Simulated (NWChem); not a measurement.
```csv
,SMILES,formula,geometry optimised at
A,FC(F)(F)Br,CBrF3,PBE0/def2-SVP
B,[SiH2](C)C,C2H8Si,PBE0/def2-SVP
C,ICI,CH2I2,PBE0/def2-SVP
D,C1OCOCO1,C3H6O3,PBE0/def2-SVP
```

Rank by dipole moment, lowest first, as NWChem gives it at PBE/def2-TZVPD; def2 core potentials past Kr. Flexible species stand in one conformer each, which need not be the lowest.

A (0.22 D), B (0.81 D), C (1.09 D), D (1.70 D)
